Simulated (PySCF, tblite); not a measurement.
# C₂H₉B₃O₃: geometry, infrared bands and NMR shifts

What infrared bands and NMR shifts should C₂H₉B₃O₃ (`BOB(OB)OCC`) show?

Computed with tblite 0.8.0 and PySCF 2.14.0, with density-fitted response routines of our own, on a single molecule in the gas phase. Atoms are numbered from 0 throughout.

### Step 1. The molecule as given

17 atoms, charge 0, multiplicity 1; geometry from: force field or distance geometry start.

Bonds of the start (Å): B0–O1 1.45, O1–B2 1.48, B2–O3 1.46, O3–B4 1.48, B2–O5 1.46, O5–C6 1.41, C6–C7 1.53, B0–H8 1.18, B0–H9 1.20, B4–H10 1.19, B4–H11 1.18, C6–H12 1.11, C6–H13 1.12, C7–H14 1.10, C7–H15 1.10, C7–H16 1.11.

### Step 2. Optimising the geometry with GFN2-xTB

The job: settings as JSON, then the geometry in Å.

```
{"job": {"kind": "relax", "xc": "GFN2-xTB", "basis": "xTB"}, "charge": 0, "multiplicity": 1}
B     -2.298000     1.103700    -1.641400
O     -1.641500    -0.119900    -1.229100
B     -0.957600     0.195300     0.047700
O     -1.697200     0.081500     1.302700
B     -1.511800    -1.309800     1.762700
O      0.384600     0.781600     0.022800
C      1.343400    -0.253300     0.009100
C      2.740100     0.354400    -0.089700
H     -1.746900     1.866000    -2.352200
H     -3.431200     1.309000    -1.318400
H     -2.294800    -2.141300     1.443900
H     -0.632400    -1.584000     2.495000
H      1.192500    -0.931400    -0.853200
H      1.305500    -0.849500     0.952900
H      3.493100    -0.449000    -0.100500
H      2.818600     0.938700    -1.020100
H      2.926800     1.020100     0.776500
```

Started as:

```bash
> OMP_NUM_THREADS=1 python probes_run.py task.json out
```

One launch serves the whole session: the jobs run in the order shown.

Log:

```text
step      E/eV     max force
  0    -676.95947    4.293
  1    -677.61072    3.026
  2    -678.06498    2.263
  3    -678.14595    0.677
  4    -678.18935    0.644
  5    -678.25106    0.588
  6    -678.29882    0.684
  7    -678.37704    0.665
  8    -678.44146    0.678
  9    -678.53328    0.885
 10    -678.64141    1.279
 11    -678.77218    1.406
 12    -678.94873    1.585
 13    -679.08225    1.033
 14    -679.20887    0.503
 15    -679.23631    0.489
 16    -679.28533    0.504
 17    -679.32613    0.497
 18    -679.36594    0.531
 19    -679.41674    0.552
 20    -679.47821    0.550
 21    -679.53595    0.548
 22    -679.57241    0.440
 23    -679.58639    0.275
 24    -679.59506    0.315
 25    -679.60457    0.272
 26    -679.62778    0.457
 27    -679.64147    0.441
 28    -679.66462    0.345
 29    -679.68367    0.349
 30    -679.70873    0.380
 31    -679.73125    0.404
 32    -679.75388    0.318
 33    -679.77308    0.295
 34    -679.78741    0.261
 35    -679.79617    0.397
 36    -679.80330    0.297
 37    -679.80925    0.184
 38    -679.81818    0.221
 39    -679.82718    0.304
 40    -679.84285    0.334
 41    -679.85699    0.279
 42    -679.86729    0.218
 43    -679.87325    0.206
 44    -679.87944    0.230
 45    -679.88532    0.161
 46    -679.89072    0.143
 47    -679.89351    0.139
 48    -679.89723    0.138
 49    -679.90060    0.121
 50    -679.90327    0.123
 51    -679.90500    0.110
 52    -679.90651    0.100
 53    -679.90811    0.101
 54    -679.90997    0.121
 55    -679.91185    0.097
 56    -679.91373    0.082
 57    -679.91504    0.083
 58    -679.91618    0.085
 59    -679.91720    0.082
 60    -679.91821    0.090
 61    -679.91935    0.090
 62    -679.92096    0.100
 63    -679.92317    0.108
 64    -679.92556    0.090
 65    -679.92734    0.091
 66    -679.92847    0.077
 67    -679.92940    0.072
 68    -679.93049    0.067
 69    -679.93174    0.077
 70    -679.93263    0.069
 71    -679.93385    0.085
 72    -679.93508    0.075
 73    -679.93621    0.090
 74    -679.93715    0.088
 75    -679.93803    0.069
 76    -679.93891    0.069
 77    -679.93948    0.051
 78    -679.93978    0.040
 79    -679.93998    0.039
 80    -679.94036    0.040
 81    -679.94078    0.050
 82    -679.94131    0.066
 83    -679.94201    0.067
 84    -679.94321    0.078
 85    -679.94536    0.109
 86    -679.94833    0.135
 87    -679.95017    0.202
 88    -679.94870    0.362
 89    -679.95447    0.235
 90    -679.95607    0.109
 91    -679.95831    0.174
 92    -679.96097    0.239
 93    -679.96291    0.121
 94    -679.96471    0.073
 95    -679.96619    0.082
 96    -679.96755    0.088
 97    -679.96843    0.056
 98    -679.96902    0.114
 99    -679.96950    0.045
100    -679.96989    0.043
101    -679.97041    0.044
102    -679.97072    0.034
103    -679.97091    0.038
104    -679.97106    0.041
105    -679.97134    0.044
106    -679.97179    0.060
107    -679.97239    0.058
108    -679.97308    0.073
109    -679.97392    0.080
110    -679.97518    0.078
111    -679.97712    0.106
112    -679.97887    0.114
113    -679.97928    0.189
114    -679.98020    0.043
115    -679.98045    0.031
116    -679.98065    0.033
117    -679.98081    0.039
118    -679.98094    0.035
119    -679.98105    0.031
120    -679.98115    0.024
121    -679.98125    0.028
122    -679.98137    0.029
123    -679.98152    0.029
124    -679.98169    0.034
125    -679.98186    0.028
126    -679.98201    0.024
127    -679.98213    0.021
128    -679.98224    0.020
129    -679.98230    0.023
130    -679.98236    0.024
131    -679.98242    0.018
132    -679.98247    0.016
133    -679.98252    0.015
134    -679.98258    0.013
135    -679.98263    0.014
136    -679.98266    0.011
137    -679.98269    0.010
```

Relaxation path: (not every step is listed)

```csv
step,energy from step 0 (eV),largest force (eV/Å)
0,0.0000,4.2934
1,-0.6513,3.0265
2,-1.1055,2.2628
3,-1.1865,0.6770
4,-1.2299,0.6440
5,-1.2916,0.5876
6,-1.3393,0.6841
7,-1.4176,0.6652
8,-1.4820,0.6780
20,-2.5187,0.5503
32,-2.7944,0.3176
44,-2.9200,0.2296
56,-2.9543,0.0824
68,-2.9710,0.0672
80,-2.9809,0.0404
92,-3.0015,0.2395
104,-3.0116,0.0406
116,-3.0212,0.0330
128,-3.0228,0.0202
132,-3.0230,0.0156
133,-3.0231,0.0146
134,-3.0231,0.0125
135,-3.0232,0.0137
136,-3.0232,0.0108
137,-3.0232,0.0099
```

Close pairs (by a distance rule), those that changed most:

```csv
bond,before (Å),after (Å),change (Å)
O3–B4,1.477,1.306,-0.171
O1–B2,1.482,1.340,-0.143
B0–O1,1.449,1.307,-0.141
B2–O3,1.461,1.344,-0.117
B2–O5,1.465,1.362,-0.102
C7–H16,1.108,1.086,-0.022
C6–H13,1.117,1.097,-0.020
B0–H9,1.196,1.179,-0.017
```

The final coordinates are the input of the step that follows.

### Step 3. Vibrational analysis with GFN2-xTB

The job: settings as JSON, then the geometry in Å.

```
{"job": {"kind": "ir", "xc": "GFN2-xTB", "basis": "xTB"}, "charge": 0, "multiplicity": 1}
B     -2.644725     1.440570    -1.539221
O     -1.733041     1.000264    -0.712130
B     -0.824666     0.151336    -0.213482
O     -1.209756    -0.835306     0.614546
B     -1.465752    -1.500407     1.709325
O      0.477467     0.335218    -0.569875
C      1.543136    -0.437737    -0.046255
C      2.801004     0.417321     0.022875
H     -2.935876     0.823376    -2.505282
H     -3.169408     2.466973    -1.292934
H     -1.756935    -2.639863     1.616960
H     -1.393823    -0.975420     2.767195
H      1.704661    -1.296746    -0.710133
H      1.282700    -0.818100     0.949371
H      3.623826    -0.170868     0.420099
H      3.062328     0.775254    -0.968919
H      2.631863     1.276167     0.666481
```

Log:

```text
mode    cm-1     km/mol
  1     -25.9      0.04
  2      55.9      2.23
  3      63.1      0.44
  4      78.5      0.20
  5      89.4      1.67
  6     128.4      1.74
  7     175.7      0.83
  8     227.7      0.79
  9     246.2      1.57
 10     284.5      1.46
 11     354.7      4.49
 12     431.6      9.22
 13     495.1      6.30
 14     536.2     88.34
 15     691.8      2.75
 16     827.7      3.91
 17     893.4     68.17
 18     897.5    172.55
 19     932.2     10.15
 20     961.2     49.47
 21     962.0    103.19
 22    1072.0    125.31
 23    1084.2     23.16
 24    1110.9     99.73
 25    1146.2     71.65
 26    1185.0    391.54
 27    1241.8    149.09
 28    1251.6     11.16
 29    1263.1     49.17
 30    1341.6      1.84
 31    1397.3      8.90
 32    1473.6      3.11
 33    1477.2     36.09
 34    1490.1    792.67
 35    1493.0      6.81
 36    1497.6    702.13
 37    2508.2    267.54
 38    2511.4    117.20
 39    2544.4    214.11
 40    2553.1    178.99
 41    2888.4     50.06
 42    2909.9     46.16
 43    3045.5     24.36
 44    3051.3     25.45
 45    3055.9     18.31
```

Which atoms move in the most intense modes:

```csv
cm⁻¹,km/mol,atoms
898,172.6,"H8 29 %, H9 29 %, B0 21 %"
1185,391.5,"O5 25 %, B2 18 %, H9 10 %"
1242,149.1,"B2 21 %, H11 18 %, H10 17 %"
1490,792.7,"O3 49 %, B4 30 %, B2 12 %"
1498,702.1,"O1 53 %, B0 30 %, B2 12 %"
2508,267.5,H11 88 %
2544,214.1,H10 91 %
2553,179.0,H9 91 %
```

### Step 4. NMR shieldings: PBE0/pcSseg-1

Same as in step 3 but for these lines:

```diff
@@ -1,2 +1,2 @@
-{"job": {"kind": "ir", "xc": "GFN2-xTB", "basis": "xTB"}, "charge": 0, "multiplicity": 1}
+{"job": {"kind": "nmr", "xc": "PBE0", "basis": "pcSseg-1"}, "charge": 0, "multiplicity": 1}
 B     -2.644725     1.440570    -1.539221
```

With the program's defaults for keys left out, this is: GIAO PBE0/pcSseg-1 NMR shielding, non-relativistic, gas phase.

Log:

```text
coarse grid: 14272 points
cycle   1  E = -381.3177818103  dE =  1.072e+00  |g| = 9.479e-01  |ddm| = 3.399e+00
cycle   2  E = -381.1350139804  dE =  1.828e-01  |g| = 1.383e+00  |ddm| = 1.519e+00
cycle   3  E = -381.4742011143  dE = -3.392e-01  |g| = 1.019e-01  |ddm| = 1.032e+00
cycle   4  E = -381.4762829912  dE = -2.082e-03  |g| = 4.023e-02  |ddm| = 9.987e-02
cycle   5  E = -381.4766264837  dE = -3.435e-04  |g| = 1.054e-02  |ddm| = 3.065e-02
cycle   6  E = -381.4766439943  dE = -1.751e-05  |g| = 4.222e-03  |ddm| = 8.696e-03
cycle   7  E = -381.4766471017  dE = -3.107e-06  |g| = 6.317e-04  |ddm| = 2.663e-03
final grid: 138016 points
cycle   8  E = -381.5533170278  dE = -5.815e-05  |g| = 1.259e-02  |ddm| = 2.487e-02
cycle   9  E = -381.5532915754  dE =  2.545e-05  |g| = 1.762e-02  |ddm| = 1.597e-02
cycle  10  E = -381.5533466196  dE = -5.504e-05  |g| = 1.088e-03  |ddm| = 1.028e-02
cycle  11  E = -381.5533469051  dE = -2.855e-07  |g| = 2.578e-04  |ddm| = 1.254e-03
cycle  12  E = -381.5533469192  dE = -1.405e-08  |g| = 6.676e-05  |ddm| = 2.182e-04
cycle  13  E = -381.5533469201  dE = -9.843e-10  |g| = 2.640e-05  |ddm| = 7.294e-05
converged SCF energy = -381.5533469201

GIAO shielding tensors (ppm)
atom      isotropic    diamagn.    paramagn.     s11        s22        s33       span
  0 B       56.957     193.239    -136.282      7.206     55.245    108.419    101.213
  1 O       93.178     394.004    -300.826    -20.117     36.552    263.098    283.215
  2 B       87.290     201.606    -114.316     73.527     91.998     96.346     22.819
  3 O       92.761     393.854    -301.093    -38.657     54.180    262.760    301.416
  4 B       57.080     195.003    -137.923      6.057     56.348    108.835    102.778
  5 O      228.455     396.954    -168.499    139.284    259.040    287.041    147.757
  6 C      121.875     245.167    -123.293     91.240    108.967    165.418     74.177
  7 C      167.648     246.406     -78.758    151.008    166.570    185.367     34.360
  8 H       26.234      30.188      -3.954     25.592     25.809     27.302      1.710
  9 H       26.405      29.581      -3.176     25.680     26.242     27.292      1.611
 10 H       26.314      30.091      -3.778     25.538     26.085     27.318      1.779
 11 H       26.214      30.848      -4.634     25.523     25.812     27.307      1.784
 12 H       27.581      30.472      -2.891     22.692     27.461     32.591      9.899
 13 H       27.714      32.514      -4.800     22.414     30.051     30.677      8.263
 14 H       30.681      27.434       3.248     26.713     27.825     37.506     10.794
 15 H       29.988      28.613       1.375     26.243     28.137     35.582      9.339
 16 H       30.289      29.658       0.632     26.615     28.702     35.552      8.937
```

Wall time 40 s (1 thread of Arm Neoverse N1, shared host); peak memory 0.82 GiB.

The references, computed at this level on geometries of the same kind, shield at (ppm): ¹H TMS 31.72, ¹³C TMS 186.9, ¹⁷O H2O 336.1, ¹¹B BF3·OEt2 100.1. Their shielding less the atom's gives the shift. The references are single molecules in the gas phase, so shifts against H2O, NH3, PH3, H3PO4 or CFCl3 are not on the usual liquid scales and can be off by tens of ppm. Atoms listed in one row are averaged.

```csv
atoms,environment,σ (ppm),δ (ppm),δ scaled to CDCl3
C6,sp3 CH2 bonded to O,121.9,65.1,61.6
C7,methyl carbon,167.6,19.3,16.9
"H8, H9, H10, H11",hydrogen on a boron bonded to O,26.29,5.43,–
"H12, H13",hydrogen on an sp3 CH2 bonded to O,27.65,4.07,3.94
"H14, H15, H16",hydrogen on a methyl carbon,30.32,1.40,1.42
"B0, B4","boron bonded to O, 2 H",57.0,43.0,–
B2,boron bonded to 3 O,87.3,12.8,–
"O1, O3",oxygen bonded to 2 B,93.0,243.1,–
O5,"oxygen bonded to C, B",228.5,107.6,–
```

The scaled column applies a straight-line fit of computed shieldings to shifts measured in CDCl3 (root-mean-square error 0.16 ppm for H, 1.9 ppm for C).

Charges from the same density, by scheme (e):

```csv
atoms,Mulliken,IAO,Hirshfeld,ESP fit
"B0, B4",0.27,0.18,0.19,0.46
"O1, O3",-0.40,-0.38,-0.19,-0.39
B2,0.69,0.63,0.33,0.70
O5,-0.50,-0.42,-0.18,-0.53
C6,0.00,-0.03,0.02,0.44
C7,-0.28,-0.42,-0.12,-0.42
```

Mayer bond orders: B0–O1 1.23, O1–B2 1.05, B2–O3 1.00, O3–B4 1.22, B2–O5 1.19, O5–C6 0.86, C6–C7 1.07.

### Step 5. Results

| quantity | value |
| --- | --- |
| strongest single infrared mode (GFN2-xTB) | 1490 cm⁻¹, 793 km/mol |
| zero-point energy (GFN2-xTB) | 77.1 kcal/mol |
| ¹³C shifts against TMS (PBE0/pcSseg-1) | 65.1, 19.3 ppm |
| ¹H shifts against TMS (PBE0/pcSseg-1, means over atoms taken as alike) | 5.43, 4.07, 1.40 ppm |
| ¹¹B shifts against BF3·OEt2 (PBE0/pcSseg-1, means over atoms taken as alike) | 43.0, 12.8 ppm |
| ¹⁷O shifts against H2O (PBE0/pcSseg-1, means over atoms taken as alike) | 243.1, 107.6 ppm |

The optimisation took 137 steps and gained 3.023 eV; among the close pairs (by a distance rule), O3–B4 changed most, from 1.477 to 1.306 Å. The lowest mode is imaginary (26i cm⁻¹), so the xTB geometry is not a minimum. Unscaled tight-binding wavenumbers are off by several per cent, some by more. Its intensities can rank the bands wrongly. C6 (sp3 CH2 bonded to O) lies farthest downfield among carbon, at 65.1 ppm; deshielded by the electronegative neighbour. At PBE0/pcSseg-1: The largest span, 292 ppm, is at O1, O3, where the paramagnetic term is -301 ppm.
